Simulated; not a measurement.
# Sr: a listed cell, distorted in several ways

Method: DFT PBE, scalar-relativistic, plane waves, PAW.

## (1) Starting point

It takes space group I4/mcm (No. 140, tetragonal). Conventional cell: a = 8.317 Å, b = 8.317 Å, c = 7.154 Å, α = 90.00°, β = 90.00°, γ = 90.00°. Around Sr (site symmetry m2m) lie 7 Sr at 3.87 to 4.39 Å.

As a file:

```cif
data_structure
_symmetry_space_group_name_H-M 'I4/mcm'
_symmetry_Int_Tables_number 140
_cell_length_a 8.3170
_cell_length_b 8.3170
_cell_length_c 7.1536
_cell_angle_alpha 90.000
_cell_angle_beta 90.000
_cell_angle_gamma 90.000
_cell_volume 494.83
loop_
_atom_site_label
_atom_site_type_symbol
_atom_site_symmetry_multiplicity
_atom_site_Wyckoff_symbol
_atom_site_fract_x
_atom_site_fract_y
_atom_site_fract_z
_atom_site_occupancy
Sr1 Sr 8 h 0.66455 0.16455 0.00000 1
```

The structure comes from the Materials Project (structure only).

## (2) Substitution of an element: Sr → Mg, probe on a coarse mesh

The change: Mg takes all sites of Sr, and lengths are scaled by 0.834 as a first guess of the size; strain xx, yy, zz, yz, xz, xy = -0.7, -0.7, +8.3, +0.0, +0.0, +0.0 %; atoms moved by 0.06 Å root mean square, at most 0.06 Å.

File input.yaml:

```yaml
crystal:
  lattice:
    - [-3.4423441961, 3.4423441961, 3.2292487066]
    - [3.4423441961, -3.4423441961, 3.2292487066]
    - [3.4423441961, 3.4423441961, -3.2292487066]
  atoms:
    - { symbol: Mg, position: [0.1594483589, 0.6594483589, 0.8188967078] }
    - { symbol: Mg, position: [0.8405516411, 0.3405516411, 0.1811032922] }
    - { symbol: Mg, position: [0.6594483589, 0.8405516411, 0.5] }
    - { symbol: Mg, position: [0.3405516411, 0.1594483589, 0.5] }
basis:
  ecutwfc: 420
kpoints:
  mp_grid: { grid: [4, 4, 4] }
hamiltonian:
  xc: pbe
scf:
  occupations: { method: gaussian, width: 0.1 }
output:
  forces: true
  stress: true
  eigenvalues: true
```

Started as:

```
> dft run input.yaml --threads 1 --pin off --max-ram 1331MiB --backend cpu --events-out ev --progress --plain --runs-dir out
```

**Question.** How long does this run take on 1 thread of an x86-64 CPU, shared host, and how much memory does it need?

About 3.6 s, with a peak of 0.37 GiB.
